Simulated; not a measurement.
# GaH3O2: molecular dynamics

Aim: follow the molecule's vibrations and see whether its bonds hold. The start is relaxed first. Runs: 150 steps of 0.5 fs under a Langevin thermostat at 700 K; 150 steps of 0.25 fs at constant energy, with velocities drawn for 300 K.

Method: RKS B3LYP-D4/def2-SVP.

## (1) Starting point

Bond lengths: Ga1–H2 1.570 Å, Ga1–O3 1.790 Å, O3–H4 1.010 Å, Ga1–O5 1.790 Å, O5–H6 1.010 Å. Angles: H2–Ga1–O3 120.0°, H2–Ga1–O5 120.0°, O3–Ga1–O5 120.0°, Ga1–O3–H4 109.5°, Ga1–O5–H6 109.5°.

Structure file:

```xyz
6

Ga    0.0000    0.0000    0.0000
H     0.0000    0.0000    1.5700
O     1.5501    0.0000   -0.8950
H     1.8500   -0.9519   -1.0499
O    -1.5501    0.0000   -0.8950
H    -2.0598   -0.8467   -0.6865
```

## (2) Relaxing the start

Contents of input.yaml:

```yaml
crystal:
  periodic: [false, false, false]
  atoms:
    - { symbol: Ga, position_ang: [0.0, 0.0, 0.0] }
    - { symbol: H, position_ang: [0.0, 0.0, 1.57] }
    - { symbol: O, position_ang: [1.5501, 0.0, -0.895] }
    - { symbol: H, position_ang: [1.85, -0.9519, -1.0499] }
    - { symbol: O, position_ang: [-1.5501, 0.0, -0.895] }
    - { symbol: H, position_ang: [-2.0598, -0.8467, -0.6865] }
basis:
  gaussian: { orbitals: def2-SVP }
hamiltonian:
  xc: b3lyp
  dispersion: d4
relax:
  f_tol: 0.02
  max_steps: 40
output:
  orbitals: {}
```

Command:

```sh
dft run input.yaml --threads 1 --pin off --max-ram 2048MiB --backend cpu --events-out ev --progress --plain --runs-dir out
```

Standard output, cut to the lines that bear on the results:

```text
Warning: RAYON_NUM_THREADS=1 ignored (pool sized by the plan → 1); use --threads N
[...]
Functional definition: B3LYP
[...]
780 factors; integrals over basis functions are off by at most 2.8e-4 eV
[...]
mean field -56513.13077281 eV, -2076.8192499249 hartree, gradient 1.6e-5 eV, S^2 0.000000; 0 other end points of the search recorded, 0 dependent functions left out
[...]
reference -56513.13099668 eV, -2076.8192581520 hartree; 25, 25 occupied and 50, 50 virtual orbitals, 780 factors
relax step   1: F+E_penalty+E_count = -56513.26062512 eV  Δ(F+E_penalty+E_count) = +0.000e0 eV  max|allowed force component| = 1.832e0 eV/Å  Δτ_max = 0.0000 Å  (24 SCF iters, accepted)
[...]
relax step   6: F+E_penalty+E_count = -56513.78882267 eV  Δ(F+E_penalty+E_count) = -1.309e-2 eV  max|allowed force component| = 1.064e-1 eV/Å  Δτ_max = 0.1146 Å  (27 SCF iters, accepted)
[...]
relax step   7: F+E_penalty+E_count = -56513.79002036 eV  Δ(F+E_penalty+E_count) = -1.198e-3 eV  max|allowed force component| = 1.470e-2 eV/Å  Δτ_max = 0.0226 Å  (24 SCF iters, accepted)
780 factors; integrals over basis functions are off by at most 6.0e-4 eV
[...]
mean field -56513.65840677 eV, -2076.8386401154 hartree, gradient 4.6e-5 eV, S^2 0.000000; 1 other end points of the search recorded, 0 dependent functions left out
[...]
reference -56513.65862087 eV, -2076.8386479833 hartree; 25, 25 occupied and 50, 50 virtual orbitals, 780 factors
Total energy: -56513.79023445 eV, -2076.8434846933 hartree
Atom 0 at     0.040928    -0.168723     0.149639 Å, force     0.005073    -0.003086    -0.005508 eV/Å
Atom 1 at    -0.128982     0.218993     1.643324 Å, force     0.002373    -0.001973    -0.011237 eV/Å
Atom 2 at     1.665195    -0.293188    -0.576109 Å, force     0.000636     0.001206     0.006867 eV/Å
Atom 3 at     1.652698    -0.544550    -1.509463 Å, force    -0.003972     0.002534     0.002542 eV/Å
Atom 4 at    -1.273377    -0.531387    -1.013851 Å, force    -0.003128     0.000345     0.014701 eV/Å
Atom 5 at    -2.166261    -0.479745    -0.649939 Å, force    -0.000982     0.000974    -0.007366 eV/Å
Dipole moment:    -0.346937     0.006977     0.093772 e Å
```

Wall time 19 s (1 thread of Arm Neoverse V1, shared host); peak memory 0.15 GiB.

Step by step:

| step | energy from step 1 (eV) | largest force component (eV/Å) |
| --- | --- | --- |
| 1 | 0.0000 | 1.8318 |
| 2 | -0.0805 | 2.0594 |
| 3 | -0.2666 | 0.8494 |
| 4 | -0.4025 | 0.7170 |
| 5 | -0.5151 | 0.2195 |
| 6 | -0.5282 | 0.1064 |
| 7 | -0.5294 | 0.0147 |

Step 1 is the start.

After: Bond lengths: Ga1–H2 1.553 Å, Ga1–O3 1.783 Å, O3–H4 0.967 Å, Ga1–O5 1.792 Å, O5–H6 0.966 Å. Angles: H2–Ga1–O3 120.6°, H2–Ga1–O5 126.5°, O3–Ga1–O5 112.9°, Ga1–O3–H4 113.5°, Ga1–O5–H6 115.0°.

## (3) Run 1

150 steps of 0.5 fs under a Langevin thermostat at 700 K, from the relaxed start. H is given a mass of 3.016 u.

Contents of input.yaml:

```yaml
crystal:
  periodic: [false, false, false]
  atoms:
    - { symbol: Ga, position_ang: [0.040928, -0.168723, 0.149639] }
    - { symbol: H, position_ang: [-0.128982, 0.218993, 1.643324] }
    - { symbol: O, position_ang: [1.665195, -0.293188, -0.576109] }
    - { symbol: H, position_ang: [1.652698, -0.54455, -1.509463] }
    - { symbol: O, position_ang: [-1.273377, -0.531387, -1.013851] }
    - { symbol: H, position_ang: [-2.166261, -0.479745, -0.649939] }
basis:
  gaussian: { orbitals: def2-SVP }
hamiltonian:
  xc: b3lyp
  dispersion: d4
md:
  timestep: 0.5
  n_steps: 150
  ensemble: nvt_langevin
  temperature: 700.0
  initial_velocities: maxwell_boltzmann
  seed: 458649
  friction: 0.02
  masses: [{ species: H, mass: 3.016 }]
```

Command:

```sh
dft run input.yaml --threads 1 --pin off --max-ram 2048MiB --backend cpu --events-out ev --progress --plain --runs-dir out
```

Standard output, cut to the lines that bear on the results:

```text
Warning: RAYON_NUM_THREADS=1 ignored (pool sized by the plan → 1); use --threads N
[...]
Functional definition: B3LYP
[...]
780 factors; integrals over basis functions are off by at most 3.1e-4 eV
[...]
mean field -56513.65841580 eV, -2076.8386404472 hartree, gradient 4.6e-5 eV, S^2 0.000000; 0 other end points of the search recorded, 0 dependent functions left out
[...]
reference -56513.65862963 eV, -2076.8386483052 hartree; 25, 25 occupied and 50, 50 virtual orbitals, 780 factors
md step     0: t =     0.00 fs  T =   583.3 K  F+E_penalty+E_count = -56513.79002938 eV  E_kin = 0.452410 eV  (23 SCF iters)
[...]
md step    19: t =     9.50 fs  T =   502.2 K  F+E_penalty+E_count = -56513.67389145 eV  E_kin = 0.389458 eV  (24 SCF iters)
[...]
md step    38: t =    19.00 fs  T =   395.6 K  F+E_penalty+E_count = -56513.55692495 eV  E_kin = 0.306773 eV  (25 SCF iters)
[...]
md step    57: t =    28.50 fs  T =   376.0 K  F+E_penalty+E_count = -56513.44695619 eV  E_kin = 0.291582 eV  (26 SCF iters)
[...]
md step    74: t =    37.00 fs  T =   603.6 K  F+E_penalty+E_count = -56513.36131133 eV  E_kin = 0.468099 eV  (26 SCF iters)
md step    75: t =    37.50 fs  T =   570.2 K  F+E_penalty+E_count = -56513.35586854 eV  E_kin = 0.442224 eV  (26 SCF iters)
```

## (4) The log goes on: dynamics from the start

The log, continued, cut to the lines that bear on the results:

```text
md step    76: t =    38.00 fs  T =   554.0 K  F+E_penalty+E_count = -56513.35139179 eV  E_kin = 0.429653 eV  (26 SCF iters)
[...]
md step    94: t =    47.00 fs  T =   620.7 K  F+E_penalty+E_count = -56513.43059593 eV  E_kin = 0.481428 eV  (26 SCF iters)
[...]
md step   112: t =    56.00 fs  T =   880.0 K  F+E_penalty+E_count = -56513.51447343 eV  E_kin = 0.682531 eV  (25 SCF iters)
[...]
md step   130: t =    65.00 fs  T =   533.5 K  F+E_penalty+E_count = -56513.38280912 eV  E_kin = 0.413773 eV  (24 SCF iters)
[...]
md step   148: t =    74.00 fs  T =   729.9 K  F+E_penalty+E_count = -56513.24244374 eV  E_kin = 0.566076 eV  (25 SCF iters)
[...]
md step   149: t =    74.50 fs  T =   676.6 K  F+E_penalty+E_count = -56513.22790602 eV  E_kin = 0.524751 eV  (25 SCF iters)
[...]
md step   150: t =    75.00 fs  T =   691.0 K  F+E_penalty+E_count = -56513.21452569 eV  E_kin = 0.535890 eV  (26 SCF iters)
Total energy: -56513.21474645 eV, -2076.8223358991 hartree
Atom 0 at     0.145567    -0.355365     0.058780 Å, force     0.794271     1.895866     0.798908 eV/Å
Atom 1 at     0.036522    -0.035493     1.724393 Å, force     0.002623    -0.643517    -1.426146 eV/Å
Atom 2 at     1.899623    -0.221923    -0.568538 Å, force    -1.392614    -1.060724    -1.103787 eV/Å
Atom 3 at     1.968845    -0.480932    -1.534742 Å, force    -0.097526     0.509475     1.441832 eV/Å
Atom 4 at    -1.173320     0.050545    -1.124909 Å, force    -0.047391     0.143430     0.110536 eV/Å
Atom 5 at    -1.841958     0.751599    -0.943181 Å, force     0.740636    -0.844529     0.178657 eV/Å
Dipole moment:    -0.286159    -0.095444    -0.040091 e Å
```

It took 5.8 min on 1 thread of Arm Neoverse V1, shared host; peak memory 0.14 GiB.

## (5) Frames and traces

One step in 11; energies are changes from step 0:

| time (fs) | T (K) | potential energy change (meV/atom) |
| --- | --- | --- |
| 0.0 | 583 | 0.0 |
| 5.5 | 634 | 10.3 |
| 11.0 | 561 | 20.8 |
| 16.5 | 411 | 33.8 |
| 22.0 | 536 | 39.7 |
| 27.5 | 414 | 51.5 |
| 33.0 | 472 | 67.2 |
| 38.5 | 527 | 73.4 |
| 44.0 | 602 | 64.2 |
| 49.5 | 700 | 55.2 |
| 55.0 | 892 | 45.6 |
| 60.5 | 648 | 59.8 |
| 66.0 | 593 | 66.3 |
| 71.5 | 805 | 79.5 |
| 75.0 | 691 | 95.9 |

time (fs), T (K) and a bar:
```
      0.0        583 ##############
      3.5        693 ####################
      6.5        568 #############
     10.0        543 ############
     13.0        451 #######
     16.5        411 ####
     19.5        432 ######
     23.0        510 ##########
     26.0        424 #####
     29.5        331 
     32.5        470 ########
     36.0        568 #############
     39.0        470 ########
     42.5        637 #################
     45.5        579 ##############
     49.0        657 ##################
     52.0        700 #####################
     55.5        871 ##############################
     58.5        773 #########################
     62.0        609 ###############
     65.0        534 ###########
     68.5        664 ##################
     71.5        805 ##########################
     75.0        691 ####################
```

## (6) Positions and forces

Positions (Å) and forces (eV/Å):

```xyz
6
time_fs=9.5 T=502 dE=0.1161
Ga    0.055   -0.181    0.162   -0.253    0.268    0.720
H    -0.136    0.071    1.672   -0.025    0.099    0.166
O     1.655   -0.220   -0.591    0.164   -0.966   -1.018
H     1.549   -0.800   -1.386    0.411    0.767    0.567
O    -1.233   -0.463   -1.012   -0.355   -0.140   -0.632
H    -2.165   -0.319   -0.819    0.058   -0.028    0.197
6
time_fs=19.0 T=396 dE=0.2331
Ga    0.063   -0.175    0.177   -0.170    0.135    0.236
H    -0.121   -0.061    1.742   -0.020    0.104   -0.390
O     1.668   -0.211   -0.638   -0.380   -0.932   -0.110
H     1.550   -0.968   -1.256    0.446    0.719    0.050
O    -1.189   -0.401   -1.091   -1.083    0.270    0.172
H    -2.146   -0.203   -0.938    1.206   -0.295    0.041
6
time_fs=28.0 T=392 dE=0.3246
Ga    0.054   -0.185    0.192    1.138   -0.239   -1.657
H    -0.050   -0.142    1.693   -0.197    0.216    0.701
O     1.658   -0.239   -0.706   -0.597   -0.765    0.511
H     1.599   -1.017   -1.302    0.135    0.718    0.128
O    -1.130   -0.368   -1.146   -0.979    0.544    0.570
H    -2.008    0.015   -0.930    0.499   -0.474   -0.252
6
time_fs=37.5 T=570 dE=0.4342
Ga    0.076   -0.196    0.193    0.763   -0.518   -2.066
H    -0.007   -0.215    1.714   -0.144    0.221    0.350
O     1.621   -0.256   -0.768   -0.009    0.682    1.698
H     1.702   -0.969   -1.386   -0.115   -0.607   -0.791
O    -1.112   -0.293   -1.188    0.585   -0.042    0.858
H    -1.875    0.219   -0.941   -1.079    0.263   -0.050
6
time_fs=47.0 T=621 dE=0.3594
Ga    0.097   -0.228    0.163   -0.178   -0.016    0.153
H    -0.006   -0.202    1.753   -0.040    0.068   -0.648
O     1.605   -0.235   -0.747    1.269   -0.426    0.130
H     1.757   -0.871   -1.461   -0.254    0.309    0.092
O    -1.105   -0.154   -1.167   -0.558    0.291    0.426
H    -1.848    0.421   -0.935   -0.240   -0.227   -0.153
6
time_fs=56.0 T=880 dE=0.2756
Ga    0.120   -0.274    0.139   -0.541    0.795   -0.177
H    -0.090   -0.094    1.667    0.051   -0.173    0.017
O     1.684   -0.205   -0.683    0.763   -0.862   -0.275
H     1.751   -0.764   -1.481   -0.060    0.496    0.280
O    -1.145   -0.049   -1.124    0.273   -0.388   -0.017
H    -1.820    0.593   -0.906   -0.485    0.132    0.172
6
time_fs=65.5 T=604 dE=0.4025
Ga    0.131   -0.318    0.110    0.761    1.286   -2.014
H    -0.087   -0.041    1.558   -0.102   -0.152    1.189
O     1.826   -0.200   -0.640   -1.359   -0.627    0.924
H     1.788   -0.628   -1.501    0.171    0.052   -0.474
O    -1.173    0.002   -1.131    0.198    0.018    0.366
H    -1.814    0.695   -0.874    0.330   -0.577    0.009
6
time_fs=75.0 T=691 dE=0.5755
Ga    0.146   -0.355    0.059    0.794    1.896    0.799
H     0.036   -0.035    1.724    0.003   -0.643   -1.426
O     1.900   -0.222   -0.569   -1.393   -1.061   -1.104
H     1.969   -0.481   -1.535   -0.098    0.509    1.442
O    -1.173    0.051   -1.125   -0.047    0.143    0.111
H    -1.842    0.752   -0.943    0.741   -0.845    0.179
```

Reading of run 1. Against a set 700 K the second half averages 665 K with a spread of 104 K. The bonding pattern survives the run.

(Part 1 of 2 ends here.)
